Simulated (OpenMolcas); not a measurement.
**SiN2H4F (SMILES N[Si](N)F), step by step**

Aim: the energy (ROHF/ANO-R0), then the energy (CASSCF(3,3)/ANO-R1), then the energy along one coordinate (CASPT2(3,3)/ANO-R1), then an energy scan (SC-NEVPT2(3,3)/ANO-R1), then an energy scan (MC-PDFT[tPBE](3,3)/ANO-R1) of SiN2H4F. 

The calculation is run with OpenMolcas 26.06.

## 1. The molecule

SiN2H4F has 8 atoms, charge 0, and is taken as a doublet. SMILES: `N[Si](N)F`. The coordinates come from a PBE0-D4/def2-TZVP relaxation. This is one conformer, not always the lowest.

Bond lengths: N1–Si2 1.712 Å, Si2–N3 1.701 Å, Si2–F4 1.611 Å, N1–H5 1.008 Å, N1–H6 1.008 Å, N3–H7 1.005 Å, N3–H8 1.009 Å. Angles: N1–Si2–N3 106.6°, N1–Si2–F4 103.4°, N3–Si2–F4 115.9°, Si2–N1–H5 119.3°, Si2–N1–H6 119.1°, Si2–N3–H7 121.7°, Si2–N3–H8 121.3°, H5–N1–H6 111.5°, H7–N3–H8 112.7°.

## 2. The energy at ROHF/ANO-R0 (sfX2C) (run 1)

coord.xyz reads:

```xyz
8

N     -0.814900     1.031500    -0.359900
Si     0.517200    -0.020700    -0.581300
N      0.780300    -0.793300     0.910700
F      0.045300    -0.971200    -1.794000
H     -1.331700     1.348900    -1.165000
H     -0.763800     1.744700     0.350200
H      1.648600    -1.254800     1.120500
H      0.011100    -1.142300     1.463200
```

step1.inp reads:

```
&GATEWAY
  Coord
  coord.xyz
  Basis
  ANO-R0
  Group
  NoSym

&SEWARD

&SCF
  UHF
  Spin
  2
  PrOrbitals
  0

&RASSCF
  FileOrb
  $Project.UnaOrb
  Spin
  2
  Nactel
  1 0 0
  Inactive
  20
  Ras2
  1
  OutOrbitals
  Canonical
  OrbListing
  Nothing
```

On the command line:

```sh
$ export MOLCAS_MEM=1860
$ pymolcas step1.inp > step1.log
```

The program printed (excerpt; [...] marks lines left out):

```text
--- Start Module: gateway ---
[...]
--- Stop Module: gateway /rc=_RC_ALL_IS_WELL_ ---
[...]
      Basis functions           28
[...]
--- Start Module: scf ---
[...]
       Convergence after  15 Iterations
[...]
::    Total SCF energy                               -499.7345721048
[...]
      Total spin, S                                     0.5050229010
[...]
--- Stop Module: scf /rc=_RC_ALL_IS_WELL_ ---
[...]
--- Start Module: rasscf ---
[...]
      Number of active orbitals                  1
[...]
      Spin quantum number                      0.5
[...]
      Active orbitals                            1
[...]
      Number of CSFs                             1
[...]
      Number of root(s) required                 1
[...]
      Convergence after  9 iterations
[...]
      printout of CI-coefficients larger than  0.05 for root  1
      energy=    -499.732753
      conf/sym  1     Coeff  Weight
             1  u   1.00000 1.00000
      Natural orbitals and occupation numbers for root  1
      sym 1:   1.000000
      ************************************************************************************************************************
      *                                                    Final results                                                     *
[...]
::    RASSCF root number  1 Total energy:   -499.73275280
[...]
      Total electronic charge=   41.000000
      Total            charge=   -0.000000
[...]
      Dipole Moment (debye):
      Origin of the operator (angstrom)=    0.1823   -0.1898   -0.5170
                   X=  6.2875E-01               Y=  6.8553E-01               Z=  4.3488E-01           Total=  1.0268E+00
      Quadrupole Moment (debye*angstrom):
[...]
--- Stop Module: rasscf /rc=_RC_ALL_IS_WELL_ ---
[...]
```

Wall time 4.5 s (1 thread of Intel Xeon Platinum 8375C at 2.90GHz (Ice Lake), shared host); peak memory 0.41 GiB.

## 3. A single-point energy at CASSCF(3,3)/ANO-R1 (sfX2C, RICD fitting) (run 2)

coord.xyz is that of step 2.

step2.inp reads:

```
* FH4N2Si CASSCF

&GATEWAY
  Coord
  coord.xyz
  Basis
  ANO-R0
  Group
  NoSym

&SEWARD

&RASSCF
  FileOrb
  $CurrDir/step1.RasOrb
  Alter
  2
  1 12 20
  1 22 28
  Spin
  2
  Nactel
  3 0 0
  Inactive
  19
  Ras2
  3
  OrbListing
  Nothing
>>> COPY $Project.RunFile RUNFIL1
>>> COPY $Project.RasOrb INPORB

&GATEWAY
  Coord
  coord.xyz
  Basis
  ANO-R1
  Group
  NoSym
  RICD

&SEWARD
>>> COPY $Project.RunFile RUNFIL2

&EXPBAS

&RASSCF
  FileOrb
  $Project.ExpOrb
  Spin
  2
  Nactel
  3 0 0
  Inactive
  19
  Ras2
  3
  OrbListing
  Nothing
```

On the command line:

```sh
$ export MOLCAS_MEM=1860
$ pymolcas step2.inp > step2.log
```

The program printed (excerpt; [...] marks lines left out):

```text
--- Start Module: gateway ---
[...]
      Basis functions           28
[...]
      Number of active orbitals                  3
[...]
      Spin quantum number                      0.5
[...]
      Active orbitals                            3
[...]
      Number of CSFs                             8
[...]
      Number of root(s) required                 1
[...]
      Convergence after 25 iterations
[...]
      printout of CI-coefficients larger than  0.05 for root  1
      energy=    -499.744664
      conf/sym  111     Coeff  Weight
             1  2u0  -0.99582 0.99165
             8  0u2  -0.08195 0.00672
      Natural orbitals and occupation numbers for root  1
      sym 1:   1.983787   1.000704   0.015510
      ************************************************************************************************************************
      *                                                    Final results                                                     *
[...]
::    RASSCF root number  1 Total energy:   -499.74466417
[...]
      Basis functions           80
[...]
      Convergence after 21 iterations
[...]
::    RASSCF root number  1 Total energy:   -500.53421185
[...]
      Total electronic charge=   41.000000
      Total            charge=   -0.000000
[...]
```

Run time: 11 s. Hardware: 1 thread of Intel Xeon Platinum 8375C at 2.90GHz (Ice Lake), shared host; peak memory 0.42 GiB.

[end of part 1 of 4]
